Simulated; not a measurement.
# H14C32 in a box: levels of theory, part 2 of 2

The task, for H14C32 in a box: compare levels of theory; the runs are relaxing the atoms and single point.

DFT PBE+D3(BJ), scalar-relativistic, plane waves, PAW, and further levels as typed in the inputs. The steps go on from the part before.

## (3) Single point: PBE

It takes the final geometry of step 2.

The input, input.yaml:

```yaml
crystal:
  lattice:
    - [21.7278218945, 0.0, 0.0]
    - [0.0, 19.7808449866, 0.0]
    - [0.0, 0.0, 11.0]
  atoms:
    - { symbol: C, position: [0.4999997075, 0.5361810084, 0.5] }
    - { symbol: C, position: [0.4434482442, 0.5720292632, 0.5] }
    - { symbol: C, position: [0.3866897082, 0.5360414592, 0.5] }
    - { symbol: C, position: [0.3866898398, 0.4639569927, 0.5] }
    - { symbol: C, position: [0.4434485362, 0.4279694657, 0.5] }
    - { symbol: C, position: [0.49999986, 0.4638179999, 0.5] }
    - { symbol: C, position: [0.6133096836, 0.5360420438, 0.5] }
    - { symbol: C, position: [0.5565509808, 0.5720295548, 0.5] }
    - { symbol: C, position: [0.5565513158, 0.4279697584, 0.5] }
    - { symbol: C, position: [0.6133098522, 0.4639575887, 0.5] }
    - { symbol: C, position: [0.5563845376, 0.6444650222, 0.5] }
    - { symbol: C, position: [0.499999374, 0.6789136679, 0.5] }
    - { symbol: C, position: [0.4436143734, 0.6444647215, 0.5] }
    - { symbol: C, position: [0.3857305824, 0.6789698831, 0.5] }
    - { symbol: C, position: [0.3312968326, 0.6441945406, 0.5] }
    - { symbol: C, position: [0.3298737526, 0.5719665919, 0.5] }
    - { symbol: C, position: [0.2742000722, 0.5349125895, 0.5] }
    - { symbol: C, position: [0.2742002016, 0.4650852408, 0.5] }
    - { symbol: C, position: [0.3298740358, 0.428031531, 0.5] }
    - { symbol: C, position: [0.3312974055, 0.3558035775, 0.5] }
    - { symbol: C, position: [0.3857313055, 0.3210284993, 0.5] }
    - { symbol: C, position: [0.4436149911, 0.3555339845, 0.5] }
    - { symbol: C, position: [0.5000001796, 0.3210853118, 0.5] }
    - { symbol: C, position: [0.5563852461, 0.3555342702, 0.5] }
    - { symbol: C, position: [0.6687020706, 0.6441954276, 0.5] }
    - { symbol: C, position: [0.6142681784, 0.6789704759, 0.5] }
    - { symbol: C, position: [0.6701254625, 0.5719674906, 0.5] }
    - { symbol: C, position: [0.7257993079, 0.5349137837, 0.5] }
    - { symbol: C, position: [0.6701257975, 0.4280324121, 0.5] }
    - { symbol: C, position: [0.7257994773, 0.4650864341, 0.5] }
    - { symbol: C, position: [0.614269047, 0.321029109, 0.5] }
    - { symbol: C, position: [0.6687027757, 0.3558044686, 0.5] }
    - { symbol: H, position: [0.4999992452, 0.7341227856, 0.5] }
    - { symbol: H, position: [0.3858543241, 0.7341302425, 0.5] }
    - { symbol: H, position: [0.2876213171, 0.671433178, 0.5] }
    - { symbol: H, position: [0.2307490775, 0.5625723672, 0.5] }
    - { symbol: H, position: [0.2307493219, 0.4374252345, 0.5] }
    - { symbol: H, position: [0.2876220127, 0.3285647131, 0.5] }
    - { symbol: H, position: [0.385855277, 0.2658681243, 0.5] }
    - { symbol: H, position: [0.5000002966, 0.2658761765, 0.5] }
    - { symbol: H, position: [0.7123774637, 0.6714342946, 0.5] }
    - { symbol: H, position: [0.6141441944, 0.7341308334, 0.5] }
    - { symbol: H, position: [0.7692501872, 0.5625737813, 0.5] }
    - { symbol: H, position: [0.7692504865, 0.4374266755, 0.5] }
    - { symbol: H, position: [0.6141453486, 0.2658687374, 0.5] }
    - { symbol: H, position: [0.7123782767, 0.3285658253, 0.5] }
scf:
  occupations: { method: fixed }
output:
  forces: true
hamiltonian:
  xc: pbe
kpoints:
  mp_grid: { grid: [1, 1, 1] }
```

The run is started by

```sh
> dft run input.yaml --threads 8 --pin off --max-ram 15360MiB --backend cpu --events-out ev --progress --plain --runs-dir out
```

Output, shortened:

```text
[...]
SCF converged after 9 iterations
Free energy (F): -8252.407248 eV
[...]
E sigma→0 (E₀):  -8252.407248 eV
Fermi energy:    -4.087361 eV
[...]
--- Forces (eV/Å), atoms counted from 1 ---
  atom   1  C     -0.00000000    -0.00380089     0.00000000
  atom   2  C      0.00283210     0.00481942     0.00000000
  atom   3  C     -0.00457927     0.00052600     0.00000000
  atom   4  C     -0.00457927    -0.00052600     0.00000000
  atom   5  C      0.00283210    -0.00481942     0.00000000
  atom   6  C      0.00000000     0.00380089     0.00000000
  atom   7  C      0.00457927     0.00052600     0.00000000
  atom   8  C     -0.00283210     0.00481942     0.00000000
[...]
```

Wall time 8.6 s (8 threads of Intel Xeon Platinum 8259CL at 2.50GHz (Skylake/Cascade Lake), shared host); peak memory 2.6 GiB.

## (4) Single point: LDA

It takes the final geometry of step 2.

input.yaml: that of step 3 with these lines changed.

```diff
@@ -57,3 +57,3 @@
 hamiltonian:
-  xc: pbe
+  xc: lda
 kpoints:
```

The run is started by

```sh
> dft run input.yaml --threads 8 --pin off --max-ram 15360MiB --backend cpu --events-out ev --progress --plain --runs-dir out
```

Output, shortened:

```text
[...]
SCF converged after 9 iterations
Free energy (F): -7990.730786 eV
[...]
E sigma→0 (E₀):  -7990.730786 eV
Fermi energy:    -4.311744 eV
[...]
--- Forces (eV/Å), atoms counted from 1 ---
  atom   1  C      0.00000000    -0.00631931     0.00000000
  atom   2  C      0.00259267    -0.00304589     0.00000000
  atom   3  C      0.00358650    -0.00275483     0.00000000
  atom   4  C      0.00358650     0.00275483     0.00000000
  atom   5  C      0.00259267     0.00304589     0.00000000
  atom   6  C     -0.00000000     0.00631931     0.00000000
  atom   7  C     -0.00358650    -0.00275483     0.00000000
  atom   8  C     -0.00259267    -0.00304589     0.00000000
[...]
```

Run time: 7.2 s. Hardware: 8 threads of Intel Xeon Platinum 8259CL at 2.50GHz (Skylake/Cascade Lake), shared host; peak memory 2.2 GiB.

## (5) Single point: PBE+D4

It takes the final geometry of step 2.

input.yaml: that of step 4 with these lines changed.

```diff
@@ -57,3 +57,4 @@
 hamiltonian:
-  xc: lda
+  xc: pbe
+  dispersion: d4
 kpoints:
```

The run is started by

```sh
> dft run input.yaml --threads 8 --pin off --max-ram 15360MiB --backend cpu --events-out ev --progress --plain --runs-dir out
```

Output, shortened:

```text
Warning: the atoms were moved onto the symmetric positions of the space group found under crystal.symmetry.tolerance 1.0e-5 (fractional; no operation is sought that the atoms, as they stand in a round, miss by more than twice it, and no atom is moved by as much as it), and the run uses [...]
Warning: RAYON_NUM_THREADS=8 ignored (pool sized by the plan → 8); use --threads N
[...]
[... 4 set-up lines as earlier in the session ...]
[...]
Crystal: 46 atoms, lattice volume = 4727.741 Å³
Basis set: ecut = 420 eV, 92491 PW (Γ), exchange–correlation on 300×270×150 points (8 copies of the dense FFT grid, shifted against one another)
Bands: 117, of which v1, the nominal top of the filled ones, is band 71 counted from 1 (70 counted from 0)
Symmetry: 8 space group operations
Space group: Pmmm (ITA 47), of the structure as read, at distance tolerance 1.7e-4 Å
k-points: 1
[...]
SCF iter   1: F=—  HF=-8254.987211 eV  |F-HF|=—  |Δ(HF+E_count)|=         —  Δρ=1.31e-3  dr2=2.55e-1  ethr=1.77e-3  ⟨swp⟩=4.0  Hψ=389  notcnv=0  defer=44
[...]
SCF iter   9: F=-8254.948693 eV  HF=-8254.948693 eV  |F-HF|=6.64e-8  |Δ(HF+E_count)|=   1.64e-6  Δρ=1.35e-6  dr2=4.18e-8  ethr=7.04e-11  ⟨swp⟩=5.0  Hψ=351  notcnv=0
[...]
SCF converged after 9 iterations
Free energy (F): -8254.948693 eV
[...]
E sigma→0 (E₀):  -8254.948693 eV
Fermi energy:    -4.087361 eV
[...]
--- Forces (eV/Å), atoms counted from 1 ---
  atom   1  C      0.00000000    -0.01021172     0.00000000
  atom   2  C      0.00800664    -0.01237256     0.00000000
  atom   3  C      0.01250675    -0.00828166     0.00000000
  atom   4  C      0.01250675     0.00828166     0.00000000
  atom   5  C      0.00800664     0.01237256     0.00000000
  atom   6  C      0.00000000     0.01021172     0.00000000
  atom   7  C     -0.01250675    -0.00828166     0.00000000
  atom   8  C     -0.00800664    -0.01237256     0.00000000
[...]
```

It took 8.7 s on 8 threads of Intel Xeon Platinum 8259CL at 2.50GHz (Skylake/Cascade Lake), shared host; peak memory 2.6 GiB.

## (6) Single point: r2SCAN

It takes the final geometry of step 2.

input.yaml: that of step 5 with these lines changed.

```diff
@@ -57,4 +57,3 @@
 hamiltonian:
-  xc: pbe
-  dispersion: d4
+  xc: r2scan
 kpoints:
```

The run is started by

```sh
> dft run input.yaml --threads 8 --pin off --max-ram 15360MiB --backend cpu --events-out ev --progress --plain --runs-dir out
```

Output, shortened:

```text
Warning: the atoms were moved onto the symmetric positions of the space group found under crystal.symmetry.tolerance 1.0e-5 (fractional; no operation is sought that the atoms, as they stand in a round, miss by more than twice it, and no atom is moved by as much as it), and the run uses [...]
Warning: RAYON_NUM_THREADS=8 ignored (pool sized by the plan → 8); use --threads N
[...]
[... 1 set-up line as earlier in the session ...]
Pseudopotential: C, paw, valence charge 4, recommended cutoff 500 eV (meta_gga), C.paw
Pseudopotential: H, paw, valence charge 1, recommended cutoff 500 eV (meta_gga), H.paw
Functional definition: r2SCAN
[...]
Crystal: 46 atoms, lattice volume = 4727.741 Å³
Basis set: ecut = 500 eV, 119943 PW (Γ), exchange–correlation on 640×600×324 points (64 copies of the dense FFT grid, shifted against one another)
Bands: 117, of which v1, the nominal top of the filled ones, is band 71 counted from 1 (70 counted from 0)
[... 2 set-up lines as earlier in the session ...]
k-points: 1
[...]
SCF iter   1: F=—  HF=-8275.449503 eV  |F-HF|=—  |Δ(HF+E_count)|=         —  Δρ=2.14e-3  dr2=2.45e-1  dr2_τ=6.52e0  ethr=1.77e-3  ⟨swp⟩=6.0  Hψ=447  notcnv=0  defer=44
[...]
SCF iter  10: F=-8275.683572 eV  HF=-8275.683571 eV  |F-HF|=9.57e-8  |Δ(HF+E_count)|=   1.88e-7  Δρ=7.95e-7  dr2=3.54e-8  dr2_τ=5.35e-9  ethr=7.04e-11  ⟨swp⟩=5.0  Hψ=351  notcnv=0
[...]
SCF converged after 10 iterations
Free energy (F): -8275.683572 eV
[...]
E sigma→0 (E₀):  -8275.683572 eV
Fermi energy:    -4.155392 eV
[...]
--- Forces (eV/Å), atoms counted from 1 ---
  atom   1  C      0.00000000     0.02222863     0.00000000
  atom   2  C      0.01427926    -0.00786534     0.00000000
  atom   3  C     -0.01303100     0.00516558     0.00000000
  atom   4  C     -0.01303100    -0.00516558     0.00000000
  atom   5  C      0.01427926     0.00786534     0.00000000
  atom   6  C      0.00000000    -0.02222863     0.00000000
  atom   7  C      0.01303100     0.00516558     0.00000000
  atom   8  C     -0.01427926    -0.00786534     0.00000000
[...]
```

Wall time 37 s (8 threads of Intel Xeon Platinum 8259CL at 2.50GHz (Skylake/Cascade Lake), shared host); peak memory 9.9 GiB.

## (7) Single point: r2SCAN+rVV10

It takes the final geometry of step 2.

input.yaml: that of step 6 with these lines changed.

```diff
@@ -58,2 +58,3 @@
   xc: r2scan
+  dispersion: rvv10
 kpoints:
```

The run is started by

```sh
> dft run input.yaml --threads 8 --pin off --max-ram 15360MiB --backend cpu --events-out ev --progress --plain --runs-dir out
```

Output, shortened:

```text
Warning: the atoms were moved onto the symmetric positions of the space group found under crystal.symmetry.tolerance 1.0e-5 (fractional; no operation is sought that the atoms, as they stand in a round, miss by more than twice it, and no atom is moved by as much as it), and the run uses [...]
Warning: RAYON_NUM_THREADS=8 ignored (pool sized by the plan → 8); use --threads N
[...]
[... 3 set-up lines as earlier in the session ...]
Functional definition: r2SCAN+rVV10
[...]
Crystal: 46 atoms, lattice volume = 4727.741 Å³
Basis set: ecut = 500 eV, 119943 PW (Γ), exchange–correlation on 720×648×360 points (64 copies of the dense FFT grid, shifted against one another)
Bands: 117, of which v1, the nominal top of the filled ones, is band 71 counted from 1 (70 counted from 0)
[... 2 set-up lines as earlier in the session ...]
k-points: 1
[...]
rVV10 density: all electrons in the spheres
[...]
SCF iter   1: F=—  HF=-8267.633172 eV  |F-HF|=—  |Δ(HF+E_count)|=         —  Δρ=2.16e-3  dr2=2.44e-1  dr2_τ=6.49e0  ethr=1.77e-3  ⟨swp⟩=6.0  Hψ=442  notcnv=0  defer=44
[...]
SCF iter  10: F=-8267.867818 eV  HF=-8267.867818 eV  |F-HF|=9.86e-8  |Δ(HF+E_count)|=   2.93e-7  Δρ=7.44e-7  dr2=3.11e-8  dr2_τ=4.62e-9  ethr=7.04e-11  ⟨swp⟩=5.0  Hψ=360  notcnv=0
[...]
SCF converged after 10 iterations
Free energy (F): -8267.867818 eV
[...]
E sigma→0 (E₀):  -8267.867818 eV
Fermi energy:    -4.138162 eV
[...]
--- Forces (eV/Å), atoms counted from 1 ---
  atom   1  C      0.00000000     0.01983988     0.00000000
  atom   2  C      0.01454850    -0.00969596     0.00000000
  atom   3  C     -0.01018125     0.00368229     0.00000000
  atom   4  C     -0.01018125    -0.00368229     0.00000000
  atom   5  C      0.01454850     0.00969596     0.00000000
  atom   6  C      0.00000000    -0.01983988     0.00000000
  atom   7  C      0.01018125     0.00368229     0.00000000
  atom   8  C     -0.01454850    -0.00969596     0.00000000
[...]
```

Run time: 98 s. Hardware: 8 threads of Intel Xeon Platinum 8259CL at 2.50GHz (Skylake/Cascade Lake), shared host; peak memory 14 GiB.

## (8) Single point: custom functional+rVV10

It takes the final geometry of step 2.

input.yaml: that of step 7 with these lines changed.

```diff
@@ -57,3 +57,3 @@
 hamiltonian:
-  xc: r2scan
+  xc: { exchange: rpw86, correlation: pbe }
   dispersion: rvv10
```

The run is started by

```sh
> dft run input.yaml --threads 8 --pin off --max-ram 15360MiB --backend cpu --events-out ev --progress --plain --runs-dir out
```

Output, shortened:

```text
Warning: the atoms were moved onto the symmetric positions of the space group found under crystal.symmetry.tolerance 1.0e-5 (fractional; no operation is sought that the atoms, as they stand in a round, miss by more than twice it, and no atom is moved by as much as it), and the run uses [...]
Warning: RAYON_NUM_THREADS=8 ignored (pool sized by the plan → 8); use --threads N
[...]
[... 3 set-up lines as earlier in the session ...]
Functional definition: unnamed
[...]
Crystal: 46 atoms, lattice volume = 4727.741 Å³
Basis set: ecut = 420 eV, 92491 PW (Γ), exchange–correlation on 360×300×180 points (8 copies of the dense FFT grid, shifted against one another)
Bands: 117, of which v1, the nominal top of the filled ones, is band 71 counted from 1 (70 counted from 0)
[... 2 set-up lines as earlier in the session ...]
k-points: 1
[...]
rVV10 density: all electrons in the spheres
[...]
SCF iter   1: F=—  HF=-8352.053839 eV  |F-HF|=—  |Δ(HF+E_count)|=         —  Δρ=2.54e-3  dr2=3.87e-1  ethr=1.77e-3  ⟨swp⟩=4.0  Hψ=386  notcnv=0  defer=44
[...]
SCF iter   9: F=-8352.008917 eV  HF=-8352.008917 eV  |F-HF|=2.61e-8  |Δ(HF+E_count)|=   1.60e-6  Δρ=1.52e-6  dr2=6.35e-8  ethr=7.04e-11  ⟨swp⟩=5.0  Hψ=350  notcnv=0
[...]
SCF converged after 9 iterations
Free energy (F): -8352.008917 eV
[...]
E sigma→0 (E₀):  -8352.008917 eV
Fermi energy:    -4.108137 eV
[...]
--- Forces (eV/Å), atoms counted from 1 ---
  atom   1  C      0.00000000     0.00041713     0.00000000
  atom   2  C      0.00567983    -0.00340162     0.00000000
  atom   3  C     -0.00115704     0.00009804     0.00000000
  atom   4  C     -0.00115704    -0.00009804     0.00000000
  atom   5  C      0.00567983     0.00340162     0.00000000
  atom   6  C     -0.00000000    -0.00041713     0.00000000
  atom   7  C      0.00115704     0.00009804     0.00000000
  atom   8  C     -0.00567983    -0.00340162     0.00000000
[...]
```

Wall time 30 s (8 threads of Intel Xeon Platinum 8259CL at 2.50GHz (Skylake/Cascade Lake), shared host); peak memory 4.4 GiB.

## (9) Summary of results

The summary covers parts 1 to 2.

| step | level | energy (eV) | gap on the mesh (eV) | time |
| --- | --- | --- | --- | --- |
| 2 | PBE+D3(BJ) | -8254.707 | 1.93 | 50 s |
| 3 | PBE | -8252.407 | n/a | 8.6 s |
| 4 | LDA | -7990.731 | n/a | 7.2 s |
| 5 | PBE+D4 | -8254.949 | n/a | 8.7 s |
| 6 | r2SCAN | -8275.684 | n/a | 37 s |
| 7 | r2SCAN+rVV10 | -8267.868 | n/a | 98 s |
| 8 | custom functional+rVV10 | -8352.009 | n/a | 30 s |

Totals of different systems or levels have different zeros; only balanced differences at one level mean anything.

What this shows: The rows set the runs side by side; convergence of the settings was not tested in this session.
